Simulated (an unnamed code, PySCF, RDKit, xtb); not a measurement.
# Solving C2H3AlBNa, step by step, part 2 of 2

Only the formula C2H3AlBNa is given. Aim: find the structure of lowest free energy at 1000 K, then its properties.

xtb, the unnamed code and PySCF; isolated molecules. The steps go on from the part before.

## 11. c439a at CCSD(T)/def2-SVP

File input.yaml:

```yaml
basis:
  gaussian: {orbitals: def2-SVP}
crystal:
  periodic: [false, false, false]
  atoms:
    - {symbol: C, position_ang: [-1.527458, 1.242705, -1.174126]}
    - {symbol: C, position_ang: [-0.009120, 2.399387, 0.724690]}
    - {symbol: Al, position_ang: [-0.697831, 0.387099, 0.370879]}
    - {symbol: B, position_ang: [-0.850647, 2.270727, -0.502496]}
    - {symbol: Na, position_ang: [-0.333117, -2.078115, 1.762531]}
    - {symbol: H, position_ang: [-2.148805, 1.001183, -2.030242]}
    - {symbol: H, position_ang: [1.076279, 2.544134, 0.637954]}
    - {symbol: H, position_ang: [-0.414507, 2.880816, 1.624943]}
correlation: {method: ccsd_t, frozen_orbitals: {H: 0, Na: 1, C: 1, Al: 5, B: 1}}
```

On the command line:

```console
$ dft run input.yaml --threads 1 --pin off --max-ram 2610MiB --events-out events.jsonl --progress --plain --runs-dir runs
```

Output, shortened:

```text
Warning: RAYON_NUM_THREADS=1 ignored (pool sized by the plan → 1); use --threads N
Functional definition: HF
  name "HF"
[...]
889 factors; integrals over basis functions are off by at most 7.1e-4 eV
[...]
mean field -13760.08004785 eV, -505.6736148414 hartree, gradient 3.8e-6 eV, S^2 0.000000; 0 other end points of the search recorded, 0 dependent functions left out
9 core orbitals not correlated: weight in the atoms' cores, before any rotation towards them, 1.000 or more for the frozen orbitals, at most 0.000 for the correlated occupied ones
reference -13760.08004785 eV, -505.6736148414 hartree; 13, 13 occupied and 68, 68 virtual orbitals, 889 factors
second order -11.42407323 eV of doubles, -0.00000000 eV of singles
cycle   1  -11.79810520 eV  change   -3.7e-1 eV  update   1.0e-1
[...]
cycle  10  -12.26866923 eV  change   -5.9e-8 eV  update   2.7e-5
perturbative correction -0.59389880 eV, -0.0218253783 hartree
Total energy: -13772.94261588 eV, -506.1463054979 hartree
```

Run time: 8.7 s. Hardware: 1 thread of Arm Neoverse V1, shared host.

For c769 the log finds that unrestricted Hartree-Fock orbitals lie lower, a sign to watch the closed-shell reference there.

## 12. The ranking

Energies in kcal/mol from c769; G adds the thermal terms to the CCSD(T)/def2-SVP + MP2/def2-TZVPP - MP2/def2-SVP energy.

```
label                        SMILES     spin  PBE0-D3(BJ)/def2-SVP  HF/def2-SVP  MP2/def2-SVP  CCSD(T)/def2-SVP + MP2/def2-TZVPP - MP2/def2-SVP    G  share at equilibrium     T1
 c769  [CH2]1[B]2[CH]3[Na][Al]123 ‡  singlet                   0.0          0.0           0.0                                               0.0  0.0                63.4 %  0.016
c444a    [BH2]1[Na][Al]2[CH][C]12 ‡  singlet                   1.2          1.1           0.7                                               1.5  2.5                17.8 %  0.014
 c977  [CH]1[Al]2[BH2]3[Na][C]132 ‡  singlet                   4.5          6.6           2.1                                               3.9  3.1                13.0 %  0.015
c439a    [Na][Al]12[CH][B]1[CH2]2 ‡  singlet                   1.0         -1.1           2.6                                               3.4  4.8                 5.8 %  0.015
```

‡ marks the bonded skeleton alone, with all bonds drawn single: no Lewis structure was assigned that passes a check against the bond lengths.

Lowest found: c769, `[CH2]1[B]2[CH]3[Na][Al]123` ‡, a singlet of point group C1. Some angles: C2–Al3–B4 39.0°, C2–Al3–Na5 55.6°, B4–Al3–Na5 78.5°, Al3–C2–B4 75.3°, Al3–C2–Na5 80.1°, B4–C2–Na5 113.5°, C1–B4–C2 136.0°, C1–B4–Al3 70.3°, C2–B4–Al3 65.7°, C2–Na5–Al3 44.3°.

```xyz
8

C     1.0864    1.3903    0.4453
C    -0.3673   -0.8259    0.0255
Al    0.0484    0.0596    1.8221
B     0.4082    0.3073   -0.3054
Na    0.9057   -2.5917    1.0732
H    -1.0618   -1.5163   -0.4572
H     2.1803    1.4600    0.4997
H     0.6151    2.3817    0.4942
```

‡ marks the bonded skeleton alone, with all bonds drawn single: no Lewis structure was assigned that passes a check against the bond lengths.

## 13. Density, orbitals and dipole (PBE0/def2-TZVPD)

File input.yaml:

```yaml
crystal:
  periodic: [false, false, false]
  atoms:
    - symbol: C
      position_ang: [1.086436, 1.390285, 0.445283]
    - symbol: C
      position_ang: [-0.367298, -0.825911, 0.025465]
    - symbol: Al
      position_ang: [0.048388, 0.059564, 1.822113]
    - symbol: B
      position_ang: [0.408170, 0.307257, -0.305443]
    - symbol: Na
      position_ang: [0.905686, -2.591654, 1.073212]
    - symbol: H
      position_ang: [-1.061809, -1.516322, -0.457233]
    - symbol: H
      position_ang: [2.180259, 1.460015, 0.499651]
    - symbol: H
      position_ang: [0.615078, 2.381687, 0.494223]
basis:
  gaussian: {orbitals: def2-TZVPD}
hamiltonian: {xc: {name: PBE0}}
output: {forces: true, orbitals: {seedname: orbitals}}
```

On the command line:

```console
$ dft run input.yaml --threads 1 --pin off --max-ram 2610MiB --events-out events.jsonl --progress --plain --runs-dir runs
```

Output, shortened:

```text
Warning: RAYON_NUM_THREADS=1 ignored (pool sized by the plan → 1); use --threads N
Functional definition: PBE0
  name "PBE0"
[...]
1290 factors; their error is unknown
[...]
mean field -13803.00260308 eV, -507.2509896522 hartree, gradient 1.5e-5 eV, S^2 0.000000; 0 other end points of the search recorded, 0 dependent functions left out
[...]
reference -13803.00265421 eV, -507.2509915310 hartree; 22, 22 occupied and 194, 194 virtual orbitals, 1290 factors
[...]
Atom 3 at     0.408170     0.307257    -0.305443 Å, force    -0.106301    -0.160168     0.199972 eV/Å
Atom 4 at     0.905686    -2.591654     1.073212 Å, force    -0.022998     0.048024    -0.010237 eV/Å
Atom 5 at    -1.061809    -1.516322    -0.457233 Å, force     0.225617     0.206463     0.143842 eV/Å
Atom 6 at     2.180259     1.460015     0.499651 Å, force    -0.322200    -0.027918    -0.012623 eV/Å
Atom 7 at     0.615078     2.381687     0.494223 Å, force     0.133444    -0.283141    -0.007366 eV/Å
Dipole moment:     0.460693    -1.427287    -0.005679 e Å
```

Run time: 15 s. Hardware: 1 thread of Arm Neoverse V1, shared host.

## 14. Frequencies after a tight-binding relaxation (GFN2-xTB)

File start.xyz:

```xyz
8
c769
C      1.086436     1.390285     0.445283
C     -0.367298    -0.825911     0.025465
Al     0.048388     0.059564     1.822113
B      0.408170     0.307257    -0.305443
Na     0.905686    -2.591654     1.073212
H     -1.061809    -1.516322    -0.457233
H      2.180259     1.460015     0.499651
H      0.615078     2.381687     0.494223
```

On the command line:

```console
$ xtb start.xyz --gfn 2 --ohess tight
```

Output, shortened:

```text
[...]
         ::                     SUMMARY                     ::
         :::::::::::::::::::::::::::::::::::::::::::::::::::::
         :: total energy              -8.194886820680 Eh    ::
         :: gradient norm              0.000258661845 Eh/a0 ::
         :: HOMO-LUMO gap              1.767208066908 eV    ::
         ::.................................................::
         :: SCC energy                -8.322424297386 Eh    ::
         :: -> isotropic ES            0.066496669520 Eh    ::
         :: -> anisotropic ES          0.007255682801 Eh    ::
         :: -> anisotropic XC          0.002202730798 Eh    ::
         :: -> dispersion             -0.003908927011 Eh    ::
         :: repulsion energy           0.127537476706 Eh    ::
         :: add. restraining           0.000000000000 Eh    ::
         :: total charge              -0.000000000000 e     ::
         :::::::::::::::::::::::::::::::::::::::::::::::::::::
[...]
          | TOTAL ENERGY               -8.194886820700 Eh   |
          | TOTAL ENTHALPY             -8.145266805992 Eh   |
          | TOTAL FREE ENERGY          -8.182355083035 Eh   |
          | GRADIENT NORM               0.000258737176 Eh/α |
[...]
```

## 15. Electronic excitations (TD-B3LYP/def2-SVPD)

An in-house driver calls PySCF's response routines at TD-B3LYP/def2-SVPD; it has no typed input.

Output:

```text
coarse grid: 8368 points
cycle   1  E = -507.1819956392  dE =  4.826e-01  |g| = 6.449e-01  |ddm| = 3.734e+00
cycle   2  E = -506.6678532642  dE =  5.141e-01  |g| = 1.289e+00  |ddm| = 2.709e+00
cycle   3  E = -507.3065872060  dE = -6.387e-01  |g| = 1.803e-01  |ddm| = 2.116e+00
cycle   4  E = -507.3142784327  dE = -7.691e-03  |g| = 1.224e-01  |ddm| = 3.879e-01
cycle   5  E = -507.3186643660  dE = -4.386e-03  |g| = 2.696e-02  |ddm| = 1.787e-01
cycle   6  E = -507.3189197685  dE = -2.554e-04  |g| = 1.020e-02  |ddm| = 5.141e-02
cycle   7  E = -507.3189540158  dE = -3.425e-05  |g| = 1.789e-03  |ddm| = 1.945e-02
cycle   8  E = -507.3189554515  dE = -1.436e-06  |g| = 5.533e-04  |ddm| = 5.396e-03
final grid: 72944 points
cycle   9  E = -507.3862539509  dE = -1.703e-05  |g| = 3.763e-03  |ddm| = 5.602e-02
cycle  10  E = -507.3862489091  dE =  5.042e-06  |g| = 5.568e-03  |ddm| = 1.224e-02
cycle  11  E = -507.3862581413  dE = -9.232e-06  |g| = 2.305e-04  |ddm| = 6.952e-03
cycle  12  E = -507.3862581556  dE = -1.434e-08  |g| = 1.657e-04  |ddm| = 7.720e-04
cycle  13  E = -507.3862581665  dE = -1.090e-08  |g| = 5.007e-05  |ddm| = 3.125e-04
cycle  14  E = -507.3862581672  dE = -6.132e-10  |g| = 2.289e-05  |ddm| = 9.128e-05
converged SCF energy = -507.3862581672

Static polarisability (au): isotropic 119.359, principal 94.786 120.383 142.909

Singlet excitations
state   eV       nm        f      main configurations
  1   2.0891    593.5   0.07610   H->L 0.99
  2   3.1702    391.1   0.00486   H-1->L 0.97
  3   3.2483    381.7   0.07218   H->L+1 0.92
  4   3.5336    350.9   0.07593   H->L+2 0.86, H-2->L 0.13
  5   3.6837    336.6   0.14396   H-2->L 0.79, H->L+2 0.10
  6   4.0588    305.5   0.09255   H->L+3 0.94
  7   4.1318    300.1   0.00378   H-1->L+1 0.93
  8   4.4721    277.2   0.01607   H->L+4 0.47, H-2->L+1 0.45

Triplet excitations (Tamm-Dancoff, eV): 1.6227 2.3779 3.0486
```

The roots found:

| excited state | energy (eV) | strength |
| --- | --- | --- |
| 1 | 2.089 | 0.0761 |
| 2 | 3.170 | 0.0049 |
| 3 | 3.248 | 0.0722 |
| 4 | 3.534 | 0.0759 |
| 5 | 3.684 | 0.1440 |
| 6 | 4.059 | 0.0925 |
| 7 | 4.132 | 0.0038 |
| 8 | 4.472 | 0.0161 |

## 16. NMR shieldings (GIAO PBE0/pcSseg-1)

An in-house driver calls PySCF's response routines at GIAO PBE0/pcSseg-1; it has no typed input.

Output:

```text
coarse grid: 8368 points
cycle   1  E = -507.0373799828  dE =  5.099e-01  |g| = 5.988e-01  |ddm| = 2.598e+00
cycle   2  E = -506.7867956505  dE =  2.506e-01  |g| = 1.010e+00  |ddm| = 1.651e+00
cycle   3  E = -507.1458555944  dE = -3.591e-01  |g| = 1.372e-01  |ddm| = 1.214e+00
cycle   4  E = -507.1504501240  dE = -4.595e-03  |g| = 8.382e-02  |ddm| = 2.294e-01
cycle   5  E = -507.1524166420  dE = -1.967e-03  |g| = 1.931e-02  |ddm| = 9.267e-02
cycle   6  E = -507.1525513108  dE = -1.347e-04  |g| = 5.911e-03  |ddm| = 3.044e-02
cycle   7  E = -507.1525623759  dE = -1.107e-05  |g| = 1.284e-03  |ddm| = 7.515e-03
cycle   8  E = -507.1525629965  dE = -6.207e-07  |g| = 3.088e-04  |ddm| = 2.608e-03
final grid: 72944 points
cycle   9  E = -507.1808533951  dE = -1.269e-05  |g| = 6.043e-03  |ddm| = 1.804e-02
cycle  10  E = -507.1808459751  dE =  7.420e-06  |g| = 7.658e-03  |ddm| = 1.274e-02
cycle  11  E = -507.1808628542  dE = -1.688e-05  |g| = 6.931e-04  |ddm| = 7.705e-03
cycle  12  E = -507.1808629810  dE = -1.268e-07  |g| = 1.280e-04  |ddm| = 1.002e-03
cycle  13  E = -507.1808629855  dE = -4.472e-09  |g| = 8.009e-05  |ddm| = 2.499e-04
cycle  14  E = -507.1808629874  dE = -1.866e-09  |g| = 2.207e-05  |ddm| = 9.172e-05
cycle  15  E = -507.1808629875  dE = -1.226e-10  |g| = 9.645e-06  |ddm| = 2.795e-05
converged SCF energy = -507.1808629875

GIAO shielding tensors (ppm)
atom      isotropic    diamagn.    paramagn.     s11        s22        s33       span
  0 C      138.876     258.228    -119.352     58.105    162.808    195.717    137.612
  1 C       92.435     263.958    -171.523     21.332    103.192    152.782    131.450
  2 Al     429.413     794.252    -364.839    181.368    381.879    724.991    543.623
  3 B       45.376     204.849    -159.473     -5.222     60.136     81.214     86.435
  4 Na     564.065     629.014     -64.949    524.634    551.146    616.414     91.781
  5 H       28.057      32.728      -4.671     23.680     24.431     36.059     12.379
  6 H       29.214      30.387      -1.173     23.746     26.963     36.932     13.186
  7 H       28.744      30.828      -2.084     23.661     27.130     35.441     11.781
```

Isotropic shieldings (absolute, not shifts):

| atoms | shielding (ppm) |
| --- | --- |
| C1 | 138.9 |
| C2 | 92.4 |
| Al3 | 429.4 |
| B4 | 45.4 |
| Na5 | 564.1 |
| H6 | 28.06 |
| H7 | 29.21 |
| H8 | 28.74 |

## 17. The cation at the same geometry (PBE0/def2-TZVPD)

input.yaml, as its differences from that of step 13:

```diff
@@ -20,4 +20,9 @@
 basis:
-  gaussian: {orbitals: def2-TZVPD}
-hamiltonian: {xc: {name: PBE0}}
-output: {forces: true, orbitals: {seedname: orbitals}}
+  gaussian:
+    orbitals: def2-TZVPD
+total_charge: 1
+hamiltonian:
+  xc: pbe0
+magnetization:
+  spin_polarized: true
+  initial_magnetization: 1
```

On the command line:

```console
$ dft run input.yaml --threads 1 --pin off --max-ram 2610MiB --events-out events.jsonl --progress --plain --runs-dir runs
```

Output, shortened:

```text
Warning: RAYON_NUM_THREADS=1 ignored (pool sized by the plan → 1); use --threads N
Functional definition: PBE0
  name "PBE0"
[...]
1290 factors; their error is unknown
[...]
mean field -13796.58984015 eV, -507.0153249610 hartree, gradient 8.2e-5 eV, S^2 0.759532; 0 other end points of the search recorded, 0 dependent functions left out
reference -13796.58988013 eV, -507.0153264301 hartree; 22, 21 occupied and 194, 195 virtual orbitals, 1290 factors
Total energy: -13796.58988013 eV, -507.0153264301 hartree
```

Run time: 21 s. Hardware: 1 thread of Arm Neoverse V1, shared host; peak memory 0.65 GiB.

Difference from the parent: 6.41 eV.

## 18. The anion at the same geometry (PBE0/def2-TZVPD)

input.yaml, as its differences from that of step 17:

```diff
@@ -22,5 +22,3 @@
     orbitals: def2-TZVPD
-total_charge: 1
-hamiltonian:
-  xc: pbe0
+total_charge: -1
 magnetization:
@@ -28 +26,5 @@
   initial_magnetization: 1
+hamiltonian:
+  xc: {name: PBE0}
+scf:
+  lower_state_search: "off"
```

On the command line:

```console
$ dft run input.yaml --threads 1 --pin off --max-ram 2610MiB --events-out events.jsonl --progress --plain --runs-dir runs
```

Output, shortened:

```text
Warning: RAYON_NUM_THREADS=1 ignored (pool sized by the plan → 1); use --threads N
Functional definition: PBE0
  name "PBE0"
[...]
1290 factors; their error is unknown
[...]
mean field -13803.78871021 eV, -507.2798785560 hartree, gradient 5.0e-6 eV, S^2 0.752360; 0 other end points of the search recorded, 0 dependent functions left out
reference -13803.78878820 eV, -507.2798814221 hartree; 23, 22 occupied and 193, 194 virtual orbitals, 1290 factors
Total energy: -13803.78878820 eV, -507.2798814221 hartree
Checks for a lower state left out: stability, starts, cluster_reference, orbital_swaps, neighbouring_geometries, increment
```

Wall time 15 s (1 thread of Arm Neoverse V1, shared host); peak memory 0.59 GiB.

Parent less the species with the added electron: 0.79 eV.

## 19. The triplet at the same geometry (PBE0/def2-TZVPD)

File input.yaml:

```yaml
crystal:
  periodic: [false, false, false]
  atoms:
    - {symbol: C, position_ang: [1.086436, 1.390285, 0.445283]}
    - {symbol: C, position_ang: [-0.367298, -0.825911, 0.025465]}
    - {symbol: Al, position_ang: [0.048388, 0.059564, 1.822113]}
    - {symbol: B, position_ang: [0.408170, 0.307257, -0.305443]}
    - {symbol: Na, position_ang: [0.905686, -2.591654, 1.073212]}
    - {symbol: H, position_ang: [-1.061809, -1.516322, -0.457233]}
    - {symbol: H, position_ang: [2.180259, 1.460015, 0.499651]}
    - {symbol: H, position_ang: [0.615078, 2.381687, 0.494223]}
basis:
  gaussian:
    orbitals: def2-TZVPD
total_charge: 0
magnetization:
  spin_polarized: true
  initial_magnetization: 2
hamiltonian:
  xc: {name: PBE0}
```

On the command line:

```console
$ dft run input.yaml --threads 1 --pin off --max-ram 2610MiB --events-out events.jsonl --progress --plain --runs-dir runs
```

Output, shortened:

```text
Warning: RAYON_NUM_THREADS=1 ignored (pool sized by the plan → 1); use --threads N
Functional definition: PBE0
  name "PBE0"
[...]
1290 factors; their error is unknown
[...]
mean field -13801.36936406 eV, -507.1909692252 hartree, gradient 2.1e-5 eV, S^2 2.010152; 2 other end points of the search recorded, 0 dependent functions left out
reference -13801.36941985 eV, -507.1909712754 hartree; 23, 21 occupied and 193, 195 virtual orbitals, 1290 factors
Total energy: -13801.36941985 eV, -507.1909712754 hartree
```

It took 27 s on 1 thread of Arm Neoverse V1, shared host; peak memory 0.66 GiB.

It lies 1.63 eV above the singlet.

## 20. Summary of results

The summary covers parts 1 to 2.

| quantity | value |
| --- | --- |
| lowest structure found | [CH2]1[B]2[CH]3[Na][Al]123 ‡, singlet, C1 |
| next finalist | [BH2]1[Na][Al]2[CH][C]12 ‡, singlet, 2.5 kcal/mol higher in G |
| share at equilibrium, among the finalists | 63.4 % |
| funnel | 88 starts, 72 minima at GFN2-xTB, 19 screening runs, 4 relaxed, 4 ranked |
| harmonic wavenumbers, lowest and highest (PBE0-D3(BJ)/def2-SVP) | 35 and 3247 cm⁻¹ |
| rotational constants, same geometry | 0.2134, 0.08347, 0.07427 cm⁻¹ |
| dipole moment (PBE0/def2-TZVPD) | 7.20 D |
| HOMO energy (PBE0/def2-TZVPD) | -4.74 eV |
| LUMO energy (PBE0/def2-TZVPD) | -1.73 eV |
| HOMO–LUMO gap (PBE0/def2-TZVPD) | 3.01 eV |
| lowest excitation (TD-B3LYP/def2-SVPD) | 2.09 eV (f = 0.076) |
| strongest of the states computed, same level | 3.68 eV (f = 0.144) |
| lowest triplet excitation, same level, Tamm-Dancoff | 1.62 eV |
| vertical ionisation energy | 6.41 eV |
| vertical electron affinity | 0.79 eV |
| vertical triplet less singlet | +1.63 eV |

**Reading.** The search ends on `[CH2]1[B]2[CH]3[Na][Al]123` ‡. The margin, 2.5 kcal/mol, is modest. PBE0-D3(BJ)/def2-SVP and MP2/def2-SVP already put its bonding pattern lowest among the structures in one piece; HF/def2-SVP favours the singlet [Na][Al]12[CH][B]1[CH2]2 ‡. 25 minima inside the window were never screened. The search is not exhaustive (a finite list of starts, one conformer a finalist), so a lower isomer can't be ruled out. Patterns outside the rules of the enumeration were met only by chance. Bonds to the alkali or alkaline-earth atom are largely ionic, and its place along soft bends is ill-defined.

‡ marks the bonded skeleton alone, with all bonds drawn single: no Lewis structure was assigned that passes a check against the bond lengths.
